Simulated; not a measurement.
# A P vacancy in zincblende AlP, 63 atoms, charge +3, part 2 of 2

unnamed code, PAW.

## (5) HSE06 single point

The input, in.yaml:

```yaml
crystal:
  lattice:
    - [10.940000, 0.000000, 0.000000]
    - [0.000000, 10.940000, 0.000000]
    - [0.000000, 0.000000, 10.940000]
  atoms:
    - { symbol: Al, position: [0.003452, 0.999051, 0.000460] }
    - { symbol: Al, position: [0.996065, 0.995402, 0.499825] }
    - { symbol: Al, position: [0.997803, 0.499739, 0.000511] }
    - { symbol: Al, position: [0.003670, 0.502064, 0.500051] }
    - { symbol: Al, position: [0.499832, 0.004598, 0.007076] }
    - { symbol: Al, position: [0.516963, 0.980817, 0.490505] }
    - { symbol: Al, position: [0.501329, 0.493750, 0.007026] }
    - { symbol: Al, position: [0.482998, 0.515354, 0.489794] }
    - { symbol: Al, position: [0.250865, 0.246678, 0.000510] }
    - { symbol: Al, position: [0.253186, 0.252545, 0.500051] }
    - { symbol: Al, position: [0.244872, 0.750206, 0.007028] }
    - { symbol: Al, position: [0.266496, 0.731887, 0.489811] }
    - { symbol: Al, position: [0.750177, 0.252327, 0.000460] }
    - { symbol: Al, position: [0.746528, 0.244938, 0.499825] }
    - { symbol: Al, position: [0.755723, 0.748708, 0.007076] }
    - { symbol: Al, position: [0.731948, 0.765853, 0.490491] }
    - { symbol: Al, position: [0.249810, 0.999777, 0.254700] }
    - { symbol: Al, position: [0.223474, 0.026923, 0.774636] }
    - { symbol: Al, position: [0.239985, 0.488861, 0.234490] }
    - { symbol: Al, position: [0.249420, 0.498301, 0.753692] }
    - { symbol: Al, position: [0.760286, 0.009162, 0.234243] }
    - { symbol: Al, position: [0.751654, 0.000534, 0.753808] }
    - { symbol: Al, position: [0.750901, 0.498688, 0.254696] }
    - { symbol: Al, position: [0.778056, 0.472341, 0.774645] }
    - { symbol: Al, position: [0.000227, 0.249102, 0.248964] }
    - { symbol: Al, position: [0.000456, 0.249331, 0.753292] }
    - { symbol: Al, position: [0.000117, 0.748956, 0.264250] }
    - { symbol: Al, position: [0.000091, 0.749348, 0.739005] }
    - { symbol: Al, position: [0.500079, 0.248989, 0.264248] }
    - { symbol: Al, position: [0.500473, 0.248966, 0.739005] }
    - { symbol: Al, position: [0.499397, 0.748275, 0.234754] }
    - { symbol: Al, position: [0.500709, 0.749629, 0.787181] }
    - { symbol: P, position: [0.127035, 0.123069, 0.126606] }
    - { symbol: P, position: [0.121686, 0.127047, 0.620516] }
    - { symbol: P, position: [0.115384, 0.626302, 0.127151] }
    - { symbol: P, position: [0.134190, 0.625864, 0.624070] }
    - { symbol: P, position: [0.623383, 0.134639, 0.126797] }
    - { symbol: P, position: [0.623354, 0.114684, 0.623580] }
    - { symbol: P, position: [0.630003, 0.619813, 0.123250] }
    - { symbol: P, position: [0.377426, 0.364261, 0.127149] }
    - { symbol: P, position: [0.376985, 0.383067, 0.624074] }
    - { symbol: P, position: [0.370935, 0.878881, 0.123251] }
    - { symbol: P, position: [0.500447, 0.749417, 0.577148] }
    - { symbol: P, position: [0.874194, 0.375910, 0.126607] }
    - { symbol: P, position: [0.878173, 0.370562, 0.620515] }
    - { symbol: P, position: [0.885764, 0.872259, 0.126798] }
    - { symbol: P, position: [0.865806, 0.872230, 0.623582] }
    - { symbol: P, position: [0.377135, 0.114503, 0.387585] }
    - { symbol: P, position: [0.381030, 0.126476, 0.871841] }
    - { symbol: P, position: [0.368241, 0.617123, 0.344367] }
    - { symbol: P, position: [0.369625, 0.618504, 0.888491] }
    - { symbol: P, position: [0.876044, 0.124918, 0.374273] }
    - { symbol: P, position: [0.876193, 0.125068, 0.878497] }
    - { symbol: P, position: [0.865625, 0.626010, 0.387585] }
    - { symbol: P, position: [0.877602, 0.629904, 0.871843] }
    - { symbol: P, position: [0.124516, 0.373393, 0.374307] }
    - { symbol: P, position: [0.125068, 0.373943, 0.878277] }
    - { symbol: P, position: [0.134690, 0.872416, 0.387240] }
    - { symbol: P, position: [0.123901, 0.869196, 0.870899] }
    - { symbol: P, position: [0.623543, 0.383563, 0.387237] }
    - { symbol: P, position: [0.620320, 0.372776, 0.870901] }
    - { symbol: P, position: [0.631394, 0.880280, 0.343232] }
    - { symbol: P, position: [0.631787, 0.880663, 0.889025] }
  symmetry: { detect: false }
kpoints:
  mp_grid: { grid: [1, 1, 1], shift: [0.25, 0.25, 0.25] }
hamiltonian:
  xc: hse06
total_charge: 3
scf:
  occupations: { method: fermi_dirac, width: 0.01 }
output:
  forces: true
  eigenvalues: true
  populations: true
  charged_corrections: { epsilon: 9.8 }
  eigenstates: { kpoints: [[0.25, 0.25, 0.25]], e_range: [-6.0, 6.0], localisation: true }
```

Run with:

```
$ dft run in.yaml --threads 8 --pin off --max-ram 118750MiB --runs-dir r --events-out ev --progress --plain --backend cuda --devices 0, --max-vram 170GiB
```

What it wrote:

```text
Pseudopotentials: kind: paw
Functional definition: HSE06
  parameter a = 0.25
  parameter omega = 0.11/bohr
  exchange = pbe_x - a*pbe_x_sr(omega) + a*exact_x_sr(omega)
  correlation = pbe_c
Crystal: 63 atoms, lattice volume = 1309.339 Å³
Basis set: ecut = 420 eV, 25677 PW (Γ), exchange–correlation on 150×150×150 points (8 copies of the dense FFT grid, shifted against one another)
Bands: 187, of which v1, the nominal top of the filled ones, is band 124 counted from 1 (123 counted from 0)
Symmetry: 1 space group operations
k-points: 1
Non-local potential: Al, projectors of the file, l = 0: 2, l = 1: 2, l = 2: 1
Non-local potential: P, projectors of the file, l = 0: 2, l = 1: 2, l = 2: 2
PAW form: soft (Blöchl's): semilocal exchange-correlation on the pseudo side does not see the compensation charge
PAW frozen core: Al, regenerated for the run's functional, and the local potential with it (the file was generated under x = pbe(κ = 0.804, μ = 0.2195149727645171), c = pbe(β = 0.06672455060314922))
PAW frozen core: P, regenerated for the run's functional, and the local potential with it (the file was generated under x = pbe(κ = 0.804, μ = 0.2195149727645171), c = pbe(β = 0.06672455060314922))
PAW one-centre angular grid: Al, 110 points (default); XC on 64 Gauss nodes
PAW one-centre angular grid: P, 110 points (default); XC on 64 Gauss nodes
Initial density: superposition of atomic densities (neutral atoms scaled as one to the charged cell's electrons: chi_scale 0, normalization atom), corrected by the library's trained network
Initial wavefunctions: pseudopotential atomic-orbital guess
Functional: x = pbe(κ = 0.804, μ = 0.2195149727645171), c = pbe(β = 0.06672455060314922), warm-up for x = pbe(κ = 0.804, μ = 0.2195149727645171) + 0.25 (exact − pbe) at short range (hse, ω = 0.20786987370883472 Å⁻¹), c = pbe(β = 0.06672455060314922); HSE06 as pw.x's `hse` composes it (authors' and Libxc's form: `xc: wpbeh`)
SCF iter   1: F=—  HF=-40677.316403 eV  |F-HF|=—  |Δ(HF+E_count)|=         —  Δρ=3.95e-3  dr2=1.46e0  ethr=1.77e-3  ⟨swp⟩=12.0  Hψ=1198  notcnv=0
preconditioner: auto → none  [insulator: Δε(μ)=1.833 eV  Ē_g=8.339 eV  σ=0.010 eV  W_gap=1.00  n_scr=178 (ndim 8)  ℏωp=16.2 eV  f_vac=0.000  D(μ)=0.00/eV (n_scr^D=0)]
SCF iter   2: F=—  HF=-40677.061512 eV  |F-HF|=—  |Δ(HF+E_count)|=   2.55e-1  Δρ=2.33e-3  dr2=3.43e-1  ethr=5.90e-4  ⟨swp⟩=10.0  Hψ=602  notcnv=0  defer=1
iter 3 solved again at ethr=1.25e-5 eV; its pass at ethr=1.38e-4 eV (dr2=3.10e-2 eV) is discarded
SCF iter   3: F=—  HF=-40677.002878 eV  |F-HF|=—  |Δ(HF+E_count)|=   5.86e-2  Δρ=8.58e-4  dr2=3.10e-2  ethr=1.25e-5  ⟨swp⟩=5.0  Hψ=960  notcnv=0  defer=1
SCF iter   4: F=—  HF=-40677.000842 eV  |F-HF|=—  |Δ(HF+E_count)|=   2.04e-3  Δρ=3.32e-4  dr2=2.47e-3  ethr=1.25e-5  ⟨swp⟩=7.0  Hψ=474  notcnv=0
SCF iter   5: F=—  HF=-40677.001758 eV  |F-HF|=—  |Δ(HF+E_count)|=   9.16e-4  Δρ=1.09e-4  dr2=6.28e-4  ethr=9.96e-7  ⟨swp⟩=9.0  Hψ=607  notcnv=0
SCF iter   6: F=-40677.001748 eV  HF=-40677.001750 eV  |F-HF|=1.50e-6  |Δ(HF+E_count)|=   8.57e-6  Δρ=3.09e-5  dr2=2.90e-5  ethr=2.53e-7  ⟨swp⟩=3.0  Hψ=372  notcnv=0
SCF 1 stopped early in 6 iterations: F = -40677.001748 eV  dr2 = 2.90e-5
Initial density: handed on by an earlier stage of this run
Initial wavefunctions: those handed on with the density
Functional: x = pbe(κ = 0.804, μ = 0.2195149727645171) + 0.25 (exact − pbe) at short range (hse, ω = 0.20786987370883472 Å⁻¹), c = pbe(β = 0.06672455060314922); HSE06 as pw.x's `hse` composes it (authors' and Libxc's form: `xc: wpbeh`)
Exchange kernel: α = 0.2500, screened, ω = 0.2079 Å⁻¹, Wigner–Seitz truncation, v(0) = 945.9289 eV·Å³, q-mesh 1×1×1, nearest image of the exchange supercell L = 10.94 Å, pair-density grid 45×45×45, without the augmentation charges, whose exchange is taken in its separable form (sized by the pseudopotential files, 75×75×75 at the most)
Frozen-core exchange: fock
SCF iter   1: F=—  HF=-40708.313816 eV  |F-HF|=—  |Δ(HF+E_count)|=         —  Δρ=2.48e-3  dr2=9.66e-2  ethr=1.17e-7  ⟨swp⟩=16.0  Hψ=1431  notcnv=0
preconditioner: auto → none  [insulator: Δε(μ)=2.302 eV  Ē_g=9.600 eV  σ=0.010 eV  W_gap=1.00  n_scr=178 (ndim 8)  ℏωp=16.2 eV  f_vac=0.000  D(μ)=0.00/eV (n_scr^D=0)]
SCF iter   2: F=—  HF=-40708.277091 eV  |F-HF|=—  |Δ(HF+E_count)|=   3.67e-2  Δρ=1.12e-3  dr2=2.29e-2  ethr=1.17e-7  ⟨swp⟩=6.0  Hψ=906  notcnv=0
SCF iter   3: F=—  HF=-40708.356689 eV  |F-HF|=—  |Δ(HF+E_count)|=   7.96e-2  Δρ=6.89e-4  dr2=3.02e-2  ethr=1.17e-7  ⟨swp⟩=6.0  Hψ=920  notcnv=0
SCF iter   4: F=—  HF=-40708.360320 eV  |F-HF|=—  |Δ(HF+E_count)|=   3.63e-3  Δρ=5.70e-4  dr2=4.99e-2  ethr=1.17e-7  ⟨swp⟩=7.0  Hψ=928  notcnv=0
SCF iter   5: F=—  HF=-40708.351295 eV  |F-HF|=—  |Δ(HF+E_count)|=   9.02e-3  Δρ=2.35e-4  dr2=7.55e-3  ethr=1.17e-7  ⟨swp⟩=5.0  Hψ=786  notcnv=0
SCF iter   6: F=—  HF=-40708.349774 eV  |F-HF|=—  |Δ(HF+E_count)|=   1.52e-3  Δρ=5.63e-5  dr2=6.20e-4  ethr=1.17e-7  ⟨swp⟩=5.0  Hψ=517  notcnv=0
SCF iter   7: F=—  HF=-40708.351535 eV  |F-HF|=—  |Δ(HF+E_count)|=   1.76e-3  Δρ=8.64e-5  dr2=1.42e-4  ethr=1.17e-7  ⟨swp⟩=6.0  Hψ=681  notcnv=0
SCF iter   8: F=-40708.351491 eV  HF=-40708.351494 eV  |F-HF|=3.02e-6  |Δ(HF+E_count)|=   4.02e-5  Δρ=1.50e-5  dr2=1.53e-5  ethr=5.29e-8  ⟨swp⟩=3.0  Hψ=315  notcnv=0
SCF 2 stopped early in 8 iterations: F = -40708.351491 eV  dr2 = 1.53e-5
  Residual-converged pass: ⟨swp⟩=5.0  Hψ=550  notcnv=0  max |occ|·‖R‖ = 6.0e-6 eV (tolerance 6.7e-6 eV)  dr2=1.50e-5  dr2_onsite=3.00e-8  max |Δocc| = 0.0e0
hybrid outer 1: dexx = +9.187e-2 eV, tail = 3.80e-5 eV
SCF iter   1: F=—  HF=-40708.351450 eV  |F-HF|=—  |Δ(HF+E_count)|=         —  Δρ=1.71e-5  dr2=1.49e-5  ethr=7.66e-8  ⟨swp⟩=8.0  Hψ=562  notcnv=0
preconditioner: auto → none  [insulator: Δε(μ)=2.284 eV  Ē_g=9.604 eV  σ=0.010 eV  W_gap=1.00  n_scr=178 (ndim 8)  ℏωp=16.2 eV  f_vac=0.000  D(μ)=0.00/eV (n_scr^D=0)]
SCF iter   2: F=—  HF=-40708.351446 eV  |F-HF|=—  |Δ(HF+E_count)|=   3.25e-6  Δρ=3.42e-6  dr2=4.75e-7  ethr=5.84e-9  ⟨swp⟩=3.0  Hψ=337  notcnv=0
SCF iter   3: F=—  HF=-40708.351448 eV  |F-HF|=—  |Δ(HF+E_count)|=   1.59e-6  Δρ=3.37e-6  dr2=4.97e-7  ethr=1.15e-10  ⟨swp⟩=8.0  Hψ=650  notcnv=0
SCF iter   4: F=—  HF=-40708.351448 eV  |F-HF|=—  |Δ(HF+E_count)|=   7.89e-8  Δρ=1.17e-6  dr2=1.78e-7  ethr=1.15e-10  ⟨swp⟩=4.0  Hψ=384  notcnv=0
SCF iter   5: F=-40708.351448 eV  HF=-40708.351448 eV  |F-HF|=6.50e-9  |Δ(HF+E_count)|=   3.58e-8  Δρ=4.41e-7  dr2=1.33e-8  ethr=6.72e-11  ⟨swp⟩=3.0  Hψ=324  notcnv=0
SCF 3 converged in 5 iterations: F = -40708.351448 eV  dr2 = 1.33e-8
  Residual-converged pass: ⟨swp⟩=3.0  Hψ=404  notcnv=0  max |occ|·‖R‖ = 2.2e-6 eV (tolerance 2.5e-6 eV)  dr2=1.22e-8  dr2_onsite=7.20e-10  max |Δocc| = 0.0e0
[... from here the SCF cycle lines were not kept, up to the last twenty ...]
hybrid outer 2: dexx = +1.668e-6 eV, tail = 2.84e-8 eV, Δε = 1.19e-3 eV (about 4.15e-5 eV left of the loop's levels), ΔF = 4.07e-3 eV/Å (tail 5.95e-4)
NSCF: frozen V_eff on 1 k-points
hybrid SCF converged: 2 outer / 13 inner (+6 warm-up), last move |dexx| = 1.67e-6 eV, tail = 2.84e-8 eV
Stability not checked: this state was not tested for a lower state beside it, because the functional holds exact exchange (a hybrid, or Hartree-Fock), whose exchange loop this test does not read (fock_operator; see scf.lower_state_search)
Free energy (F): -40708.351448 eV
Harris-Foulkes:  -40708.351448 eV  (|F-HF|=6.50e-9)
Internal energy: -40708.351448 eV  (E = F + TS)
E sigma→0 (E₀):  -40708.351448 eV
Fermi energy:    5.357123 eV
--- Per-component energies (eV) ---
  E_band       = -120.380845
  E_kinetic    = 2891.257970
  E_local      = -2805.444382  (includes V_loc(G=0)·N_el)
  E_nonlocal   = 1361.410027
  E_hartree    = 896.582301
  E_xc         = -2579.848684
  E_vxc        = -2271.655693  (∫ρ·V_xc dr)
  E_exx        = -365.207890  (= α·E_x^exact, valence–valence)
  E_paw        = -32845.120056  (= ΣΔE_a)
  E_vpaw       = -358.698917  (= ΣTr[D̂ρ^β])
  E_aug_tail   = 0.000033  (compensation charges beyond the density's cutoff)
  E_ewald      = -7258.200414
  E_core_change = -3.780353  (= ΣΔE_core)
  E_smearing   = -0.000000  (= −TS)
  E_closure    = 0.000001  (closes the sum)
  E_deformation_potential = 35.571939  (in the stress; not in F)
  Σ components = -40708.351448   (vs F -40708.351448, Δ=-7.28e-12)
--- Forces (eV/Å), atoms counted from 1 ---
  atom   1  Al    -0.02216858    -0.02441980     0.04033197
  atom   2  Al     0.01566349     0.01171070    -0.01354505
  atom   3  Al     0.02025870     0.02000387     0.04421083
  atom   4  Al    -0.01324241    -0.00705588    -0.01232459
  atom   5  Al     0.00400194     0.00620703     0.01781142
  atom   6  Al     0.07161790     0.03238661    -0.10618636
  atom   7  Al    -0.00460302    -0.00328441     0.00872312
  atom   8  Al    -0.06659613    -0.03049887    -0.08937415
  atom   9  Al     0.01988891     0.02015479     0.04420112
  atom  10  Al    -0.00709091    -0.01332737    -0.01265178
  atom  11  Al    -0.00338638    -0.00465988     0.00871385
  atom  12  Al    -0.02969765    -0.06645723    -0.08866057
  atom  13  Al    -0.02459873    -0.02221447     0.04036044
  atom  14  Al     0.01168171     0.01567812    -0.01321661
  atom  15  Al     0.00609860     0.00394912     0.01778322
  atom  16  Al     0.03301359     0.07165393    -0.10686552
  atom  17  Al     0.00786131    -0.01046404     0.00740302
  atom  18  Al    -0.04068075     0.03574459     0.02086596
  atom  19  Al     0.03770087     0.03750650     0.03062102
  atom  20  Al    -0.00315990    -0.00295228     0.00309360
  atom  21  Al    -0.04085866    -0.04100537     0.03133673
  atom  22  Al     0.00004207     0.00011010    -0.00125636
  atom  23  Al    -0.01064724     0.00785398     0.00742476
  atom  24  Al     0.03547713    -0.04058653     0.02065519
  atom  25  Al    -0.00098732    -0.00108397     0.02042970
  atom  26  Al    -0.00253520    -0.00253509    -0.02521784
  atom  27  Al    -0.00326848     0.00463538    -0.02414661
  atom  28  Al     0.00266101     0.00068634     0.00839299
  atom  29  Al     0.00438749    -0.00311211    -0.02421881
  atom  30  Al     0.00109076     0.00265417     0.00839483
  atom  31  Al     0.00956795     0.00940395    -0.00844645
  atom  32  Al    -0.00200175    -0.00174273    -0.04543945
  atom  33  P      0.00446753    -0.00416240    -0.01534622
  atom  34  P      0.03379717    -0.02232465     0.09791274
  atom  35  P      0.02327932    -0.03599726    -0.02524425
  atom  36  P     -0.00098227    -0.00353233     0.00720032
  atom  37  P      0.03416828    -0.02038379    -0.01769091
  atom  38  P      0.00456926     0.00103072     0.01913489
  atom  39  P     -0.01470799     0.00747982    -0.01338918
  atom  40  P     -0.03586656     0.02319380    -0.02518769
  atom  41  P     -0.00330253    -0.00072740     0.00723542
  atom  42  P      0.00748160    -0.01469641    -0.01345148
  atom  43  P     -0.00048333     0.00057607     0.25040828
  atom  44  P     -0.00423927     0.00447617    -0.01538413
  atom  45  P     -0.02236495     0.03366448     0.09789196
  atom  46  P     -0.02036636     0.03404353    -0.01771413
  atom  47  P      0.00068828     0.00448279     0.01935587
  atom  48  P     -0.00217210     0.01127965    -0.01392168
  atom  49  P     -0.07536038    -0.04259327    -0.03518280
  atom  50  P     -0.01190128    -0.01211770     0.08118604
  atom  51  P      0.06202763     0.06181762    -0.03871438
  atom  52  P     -0.00401016    -0.00395102    -0.01047350
  atom  53  P     -0.00191140    -0.00191666    -0.03424207
  atom  54  P      0.01116560    -0.00207695    -0.01400833
  atom  55  P     -0.04256735    -0.07516069    -0.03514783
  atom  56  P     -0.00014300    -0.00018539    -0.00818696
  atom  57  P      0.00292548     0.00290625    -0.03177207
  atom  58  P     -0.01110891     0.00345719    -0.01529514
  atom  59  P      0.03736141     0.06810886    -0.02349114
  atom  60  P      0.00351031    -0.01098019    -0.01534148
  atom  61  P      0.06814547     0.03735491    -0.02353613
  atom  62  P      0.01578714     0.01575225     0.10363270
  atom  63  P     -0.06356269    -0.06380810    -0.05038986
  max |Σ_I F_I| component: 1.86e-4 eV/Å
--- Charged-cell corrections in eV (Makov–Payne, q = +3.000 e, ε = 9.800) ---
  F (periodic)     = -40708.351448  (uncorrected; the corrections below are reported, never added to it)
  E_corr1          = +1.714849  (monopole, q²α_M/2εL)
  F Makov-Payne    = -40706.636599  (F + E_corr1; no measured alignment; for a localised charge, not one spread in a band: unchecked)
--- Band table (eV) ---
  k-point 0: bands = ["-8.1080", "-7.7299", "-7.6080", "-7.5953", "-7.2798", "-7.1839", "-7.1623", "-6.8902", "-6.8647", "-6.7916", "-6.7300", "-6.5865", "-6.5539", "-6.5190", "-6.4913", "-6.4304", "-6.4029", "-6.3481", "-6.2940", "-6.2591", "-6.1381", "-6.0804", "-6.0390", "-5.9580", "-5.8871", "-5.8665", "-5.8307", "-5.8035", "-5.7697", "-5.7538", "-5.6216", "-1.5737", "-1.5062", "-1.4060", "-1.2166", "-1.1775", "-1.1322", "-1.1180", "-1.0967", "-1.0725", "-1.0184", "-1.0027", "-0.9419", "-0.9329", "-0.8819", "-0.8748", "-0.8065", "-0.6776", "-0.6506", "-0.5867", "-0.5783", "-0.3826", "-0.2647", "0.0802", "0.0980", "0.1371", "0.2759", "0.3616", "0.4101", "0.8365", "0.9179", "0.9668", "1.0038", "1.0099", "1.0957", "1.1436", "1.2040", "1.2560", "1.2997", "1.4479", "1.4600", "1.5957", "1.6443", "1.6917", "1.7166", "1.7688", "1.8021", "1.8552", "1.9581", "1.9589", "2.0468", "2.0868", "2.1007", "2.1282", "2.1956", "2.2279", "2.2909", "2.3029", "2.3873", "2.4456", "2.4852", "2.5506", "2.6380", "2.6554", "2.6879", "2.7573", "2.7835", "2.7853", "2.8435", "2.8863", "2.9323", "2.9425", "3.0216", "3.0250", "3.0630", "3.0882", "3.1214", "3.1711", "3.2259", "3.2442", "3.3097", "3.3746", "3.4051", "3.5006", "3.5617", "3.6116", "3.6484", "3.7059", "3.8378", "3.9188", "3.9395", "3.9657", "4.1735", "4.2149", "6.4992", "6.5586", "6.9684", "7.1462", "7.2867", "7.4013", "7.6175", "7.8148", "7.8601", "8.0527", "8.1291", "8.1441", "8.2420", "8.3385", "8.4228", "8.4321", "8.5056", "8.5629", "8.5832", "8.6119", "8.6586", "8.7459", "8.7671", "8.7805", "8.8256", "8.9300", "8.9518", "8.9701", "9.0315", "9.1140", "9.1812", "9.2097", "9.2118", "9.2483", "9.2928", "9.3063", "9.3541", "9.3880", "9.4703", "9.6589", "9.7090", "9.7553", "9.7759", "9.8710", "9.9686", "10.0136", "10.0861", "10.1366", "10.1550", "10.1913", "10.2110", "10.2499", "10.2760", "10.2932", "10.2940", "10.3737", "10.3987", "10.4465", "10.5270", "10.5805", "10.5891", "10.6348", "10.6759"]
--- Löwdin populations: 63 sites ---
  site symbol       q [e]
     0     Al      2.5532
     1     Al      2.5295
     2     Al      2.5460
     3     Al      2.5337
     4     Al      2.5321
     5     Al      2.5069
     6     Al      2.5386
     7     Al      2.4898
     8     Al      2.5460
     9     Al      2.5337
    10     Al      2.5386
    11     Al      2.4900
    12     Al      2.5532
    13     Al      2.5295
    14     Al      2.5321
    15     Al      2.5067
    16     Al      2.5433
    17     Al      2.4251
    18     Al      2.5491
    19     Al      2.5413
    20     Al      2.5607
    21     Al      2.5441
    22     Al      2.5433
    23     Al      2.4251
    24     Al      2.5414
    25     Al      2.5655
    26     Al      2.5341
    27     Al      2.5308
    28     Al      2.5341
    29     Al      2.5308
    30     Al      2.5428
    31     Al      2.4108
    32      P      5.3335
    33      P      5.3200
    34      P      5.3248
    35      P      5.3309
    36      P      5.3236
    37      P      5.3326
    38      P      5.3357
    39      P      5.3248
    40      P      5.3309
    41      P      5.3357
    42      P      5.3714
    43      P      5.3335
    44      P      5.3200
    45      P      5.3236
    46      P      5.3326
    47      P      5.3198
    48      P      5.3338
    49      P      5.3248
    50      P      5.3333
    51      P      5.3331
    52      P      5.3358
    53      P      5.3198
    54      P      5.3338
    55      P      5.3329
    56      P      5.3348
    57      P      5.3232
    58      P      5.3279
    59      P      5.3232
    60      P      5.3279
    61      P      5.3136
    62      P      5.3440
  spilling = 0.007996 (of n_electrons = 248.000000)
```

Run time: 11 s. Hardware: 1 × NVIDIA GB200 with 8 threads of Arm Neoverse-V2, shared host; peak host memory 3.2 GiB.

At the single k point (¼, ¼, ¼) the filled levels end at 4.215 eV and the empty ones begin at 6.499 eV, a spacing of 2.28 eV.

Frontier states and how far they spread:

```csv
level (eV),spin,filling,atoms sharing it,main element,its share,largest atom
-0.38,both,2.00,36.1,P,0.72,–
-0.30,both,2.00,28.3,P,0.71,P43 (0.11)
-0.28,both,2.00,41.7,P,0.73,–
-0.25,both,2.00,20.4,P,0.71,P50 (0.13)
-0.04,both,2.00,43.0,P,0.74,–
0.00,both,2.00,44.2,P,0.74,–
2.28,both,0.00,17.8,Al,0.66,Al18 (0.13)
2.34,both,0.00,20.0,Al,0.67,Al32 (0.16)
```

## (6) Summary of results

What follows sums up all 2 parts.

```
                   level         time  top filled to lowest empty (eV)
      PBEsol, relaxation  4.6 s (GPU)                             1.37
                   HSE06   10 s (GPU)                             2.14
HSE06, at the band's top   11 s (GPU)                             2.28
```

| quantity | value |
| --- | --- |
| relaxation | 7 recorded steps, 2.02 eV gained |
| largest shift | 0.61 Å (Al8) |
| barrier forwards, backwards | 2.05, 2.05 eV |
| jump | P by 3.93 Å |
| band iterations | 8 |
| top less start by HSE06 | 2.40 eV |

Relaxation gains 2.02 eV, with shifts up to 0.61 Å (Al8). The PBEsol barrier is 2.05 eV forwards and 2.05 eV back, about 79 times kT at 300 K, without charge corrections. The cell's size and k points aren't converged for it. The top is a first-order saddle. On the same two geometries HSE06 gives 2.40 eV. At the same k points, PBEsol gives a spacing 0.77 eV smaller than the 2.14 eV of HSE06. In a defect cell this spacing can involve defect levels, so it need not be the gap.
